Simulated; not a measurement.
**C6H12 (2-methyl-2-pentene): CCSD(T)/6-31G(d) (spherical functions)**

Aim: the electronic atomisation energy of C6H12 (2-methyl-2-pentene) at CCSD(T)/6-31G* (spherical functions), from 3 runs. 

The results are computed with an electronic-structure code.

30 further runs of the same task are left out: 30 set aside as unsound or not needed. Runs told in other sessions of the task aren't counted.

## Step 1: Starting point

C6H12: 18 atoms, total charge 0, spin state singlet. As SMILES, `CCC=C(C)C`. The shape is that of a PBE0-D4/def2-TZVP optimisation. This is one conformer, not always the lowest.

Some bond lengths: C1–C2 1.525 Å, C2–C3 1.493 Å, C3–C4 1.334 Å, C4–C5 1.498 Å, C4–C6 1.496 Å, C1–H7 1.093 Å, C1–H8 1.093 Å, C1–H9 1.093 Å, C2–H10 1.092 Å, C2–H11 1.097 Å, C3–H12 1.090 Å, C5–H13 1.096 Å, C5–H14 1.091 Å, C5–H15 1.096 Å, C6–H16 1.095 Å, C6–H17 1.095 Å. Some angles: C1–C2–C3 112.2°, C2–C3–C4 128.5°, C3–C4–C5 120.8°, C3–C4–C6 124.8°, C5–C4–C6 114.4°, C1–C2–H10 109.6°, C1–C2–H11 108.8°, C3–C2–H10 111.1°, C3–C2–H11 108.9°, C2–C1–H7 111.0°.

## Step 2: The energy at CCSD(T)/6-31G(d) (spherical functions)

File in.yaml:

```yaml
crystal:
  periodic: [false, false, false]
  atoms:
    - {symbol: C, position_ang: [-2.230750, -1.211070, -0.510360]}
    - {symbol: C, position_ang: [-0.864800, -1.348630, 0.154700]}
    - {symbol: C, position_ang: [-0.334910, -0.036660, 0.630310]}
    - {symbol: C, position_ang: [0.760260, 0.610360, 0.229960]}
    - {symbol: C, position_ang: [1.125490, 1.937900, 0.818880]}
    - {symbol: C, position_ang: [1.715500, 0.110790, -0.807700]}
    - {symbol: H, position_ang: [-2.951700, -0.745670, 0.167130]}
    - {symbol: H, position_ang: [-2.629270, -2.185060, -0.804680]}
    - {symbol: H, position_ang: [-2.166670, -0.584650, -1.403210]}
    - {symbol: H, position_ang: [-0.167480, -1.828180, -0.535470]}
    - {symbol: H, position_ang: [-0.956770, -2.025990, 1.012780]}
    - {symbol: H, position_ang: [-0.945600, 0.450220, 1.390780]}
    - {symbol: H, position_ang: [2.114190, 1.898920, 1.289650]}
    - {symbol: H, position_ang: [0.402210, 2.260280, 1.569290]}
    - {symbol: H, position_ang: [1.181860, 2.708720, 0.042260]}
    - {symbol: H, position_ang: [2.717360, -0.008110, -0.380790]}
    - {symbol: H, position_ang: [1.810730, 0.839260, -1.620120]}
    - {symbol: H, position_ang: [1.420330, -0.842400, -1.243430]}
basis:
  gaussian:
    orbitals: 6-31G_st_-spherical.json
accuracy: high
total_charge: 0
scf:
  omitted_lower_state_checks: [cluster_reference, increment]
magnetization:
  spin_polarized: false
  initial_magnetization: 0
correlation:
  method: ccsd_t
  frozen_orbitals: {C: 1, H: 0}
```

The basis set 6-31G* is read from a file made from the Basis Set Exchange's data (not shown).

On the command line:

```bash
dft run in.yaml --threads 1 --pin off --max-ram 3480MiB --events-out events.jsonl --progress --plain --runs-dir runs
```

What it wrote:

```text
Warning: RAYON_NUM_THREADS=1 ignored (pool sized by the plan → 1); use --threads N
Functional definition: HF
  name "HF"
  exchange = exact_x
  correlation = 0
these checks for a lower state are left out or cut short: cluster_reference, increment
2815 factors; integrals over basis functions are off by at most 7.2e-9 eV
mean field evaluation 1: about -6369.0264 eV, gradient 3.2e1 eV
mean field evaluation 2: about -6369.0271 eV, gradient 3.2e1 eV
mean field evaluation 4: about -6372.2738 eV, gradient 3.3e0 eV
mean field evaluation 8: about -6372.3091 eV, gradient 9.7e-5 eV
mean field -6372.30908439 eV, -234.1780395452 hartree, gradient 1.6e-8 eV, S^2 0.000000; 0 other end points of the search recorded, 0 dependent functions left out
6 core orbitals not correlated: weight in the atoms' cores, before any rotation towards them, 1.000 or more for the frozen orbitals, at most 0.000 for the correlated occupied ones
reference -6372.30908439 eV, -234.1780395452 hartree; 18, 18 occupied and 84, 84 virtual orbitals, 2815 factors
second order -21.06765538 eV of doubles, -0.00000000 eV of singles
cycle   1  -22.25641117 eV  change    -1.2e0 eV  update   1.0e-1
cycle   2  -22.91829486 eV  change   -6.6e-1 eV  update   3.1e-2
cycle   3  -23.02778825 eV  change   -1.1e-1 eV  update   1.1e-2
cycle   4  -23.03308597 eV  change   -5.3e-3 eV  update   3.3e-3
cycle   5  -23.03402513 eV  change   -9.4e-4 eV  update   1.0e-3
cycle   6  -23.03382490 eV  change    2.0e-4 eV  update   2.9e-4
cycle   7  -23.03381486 eV  change    1.0e-5 eV  update   7.4e-5
cycle   8  -23.03382509 eV  change   -1.0e-5 eV  update   2.4e-5
cycle   9  -23.03381583 eV  change    9.3e-6 eV  update   7.5e-6
cycle  10  -23.03381223 eV  change    3.6e-6 eV  update   2.2e-6
cycle  11  -23.03381297 eV  change   -7.5e-7 eV  update   8.7e-7
cycle  12  -23.03381309 eV  change   -1.2e-7 eV  update   3.0e-7
cycle  13  -23.03381341 eV  change   -3.2e-7 eV  update   1.1e-7
cycle  14  -23.03381351 eV  change   -1.0e-7 eV  update   5.1e-8
cycle  15  -23.03381354 eV  change   -2.6e-8 eV  update   3.1e-8
cycle  16  -23.03381349 eV  change    5.0e-8 eV  update   1.3e-7
cycle  17  -23.03381349 eV  change    2.4e-9 eV  update   2.8e-8
cycle  18  -23.03381350 eV  change   -1.3e-8 eV  update   7.7e-9
cycle  19  -23.03381351 eV  change   -5.9e-9 eV  update   2.7e-9
cycle  20  -23.03381351 eV  change   -2.0e-9 eV  update  8.5e-10
perturbative correction -0.72105192 eV, -0.0264981693 hartree
Total energy: -6396.06394982 eV, -235.0510147480 hartree
Checks for a lower state left out: cluster_reference, increment
```

It took 89 s on 1 thread of Arm Neoverse V1, shared host; peak memory 1.1 GiB.

## Step 3: The C atom at the same level

File input.yaml:

```yaml
basis:
  gaussian:
    orbitals: 6-31G_st_-spherical.json
crystal:
  periodic: [false, false, false]
  atoms:
    - {symbol: C, position_ang: [0.000000, 0.000000, 0.000000]}
magnetization:
  spin_polarized: true
  initial_magnetization: 2
correlation:
  method: ccsd_t
  frozen_orbitals: {C: 1}
accuracy: high
scf:
  omitted_lower_state_checks: [cluster_reference, increment]
```

The basis set 6-31G* is read from a file made from the Basis Set Exchange's data (not shown).

Run the same way, it converges to -37.75128 Eh (log not shown).

## Step 4: The H atom: a single-point energy at UHF/6-31G(d) (spherical functions)

File molecule.yaml:

```yaml
crystal:
  periodic: [false, false, false]
  atoms:
    - {symbol: H, position_ang: [0.000000, 0.000000, 0.000000]}
basis:
  gaussian:
    orbitals: "6-31G*"
magnetization:
  spin_polarized: true
  initial_magnetization: 1
hamiltonian:
  xc: hf
accuracy: high
```

Run the same way, it converges to -0.49823 Eh (log not shown).

## Step 5: What came out

Level: CCSD(T)/6-31G* (spherical functions), 6 core orbitals frozen.

```
                                             quantity          value
                               molecule: total energy  -235.05101 Eh
molecule: correlation energy (6 core orbitals frozen)     -873.0 mEh
                             molecule: (T) correction     -26.50 mEh
                              molecule: T1 diagnostic          0.009
                                 C atom: total energy   -37.75128 Eh
   C atom: correlation energy (1 core orbital frozen)      -70.7 mEh
                               C atom: (T) correction      -0.92 mEh
            C atom: ⟨S²⟩ of the reference determinant          2.005
                                C atom: T1 diagnostic          0.006
                                 H atom: total energy    -0.49823 Eh
                                         H atom: ⟨S²⟩          0.750
                        electronic atomisation energy      69.786 eV
```

In words: Taking the molecule apart into free atoms costs 69.79 eV (6733 kJ/mol), before zero-point energy and without spin-orbit coupling. The triples (molecule) make up 3.0 % of the correlation energy. The triples (C atom) make up 1.3 % of the correlation energy.
